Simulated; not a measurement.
# C3H8GeSi, SMILES [CH3][GeH2][C]#C[SiH3]: a geometry optimisation

Program: an electronic-structure code through its Python package.

Contents of `c3h8gesi.xyz`:
```text
13

C     2.59820    0.65940   -0.08120
Ge    1.34470   -0.15180    1.16400
C    -0.36780   -0.23650    0.36170
C    -1.45720   -0.28980   -0.15010
Si   -3.09810   -0.36970   -0.92180
H     3.60270    0.71020    0.38660
H     2.25570    1.68350   -0.33530
H     2.65020    0.04670   -1.00460
H     1.82160   -1.58360    1.51700
H     1.26990    0.70550    2.45290
H    -4.07170   -0.88530    0.05190
H    -3.50100    0.97670   -1.35400
H    -3.04710   -1.26510   -2.08710
```

Script `opt_c3h8gesi.py`:
```python
'''Relax the C3H8GeSi molecule.'''

import itertools

import dft as az
from ase.data import atomic_numbers, covalent_radii
import numpy as np

params = {
    'basis_set': 'def2-SVP',
    'xc': 'b3lyp',
}

geometry = az.Crystal.molecule_from_extxyz('c3h8gesi.xyz')

base = (
    geometry.calculation()
    .basis(gaussian=params['basis_set'])
    .functional(params['xc'])
)
symbols = [site.symbol for site in geometry.cartesian_sites]
start = np.array([site.position_ang for site in geometry.cartesian_sites], dtype=float)
report = base.relax(force_tolerance=0.02).run().report
end = np.array(report['positions_ang'])

print(f'E = {report["free_energy_ev"]:.6f} eV = {report["free_energy_ev"] / 27.211386246:.7f} Ha')
print('converged:', report['converged'], ' doubts:', report['published_state_doubts'] or 'none')

# pairs closer than 1.2 times the sum of covalent radii, before or after
radius = [covalent_radii[atomic_numbers[s]] for s in symbols]
span = lambda where, i, j: np.linalg.norm(where[i] - where[j])
bonded = [(i, j) for i, j in itertools.combinations(range(len(symbols)), 2) if min(span(start, i, j), span(end, i, j)) < 1.2 * (radius[i] + radius[j])]
print('pair        before    after (A)')
for i, j in bonded:
    print(f'{symbols[i]}{i}-{symbols[j]}{j}'.ljust(10), f'{span(start, i, j):8.4f} {span(end, i, j):8.4f}')
```

```console
$ python opt_c3h8gesi.py
E = -67625.775955 eV = -2485.2014280 Ha
converged: True  doubts: none
pair        before    after (A)
C0-Ge1       1.9442   1.9629
C0-H5        1.1093   1.1004
C0-H6        1.1093   1.0998
C0-H7        1.1094   1.0998
Ge1-C2       1.8930   1.9197
Ge1-H8       1.5499   1.5423
Ge1-H9       1.5498   1.5423
C2-C3        1.2048   1.2254
C3-Si4       1.8151   1.8362
Si4-H10      1.4703   1.4903
Si4-H11      1.4703   1.4905
Si4-H12      1.4705   1.4905
```

What to keep in mind:
- Total energies depend on the basis set; only differences at equal settings carry meaning.
- The end point is the stationary point reached from this start; no frequency run checks that it is a minimum, and the basis set is modest.
- b3lyp holds the VWN-RPA fit, as in Gaussian; the form of ORCA and Turbomole is b3lyp5.
- It ran for 42 s on 1 thread of Arm Neoverse V2 (shared host), peak memory 0.42 GiB.

(Lines on the test bed's own set-up are left out of the output.)
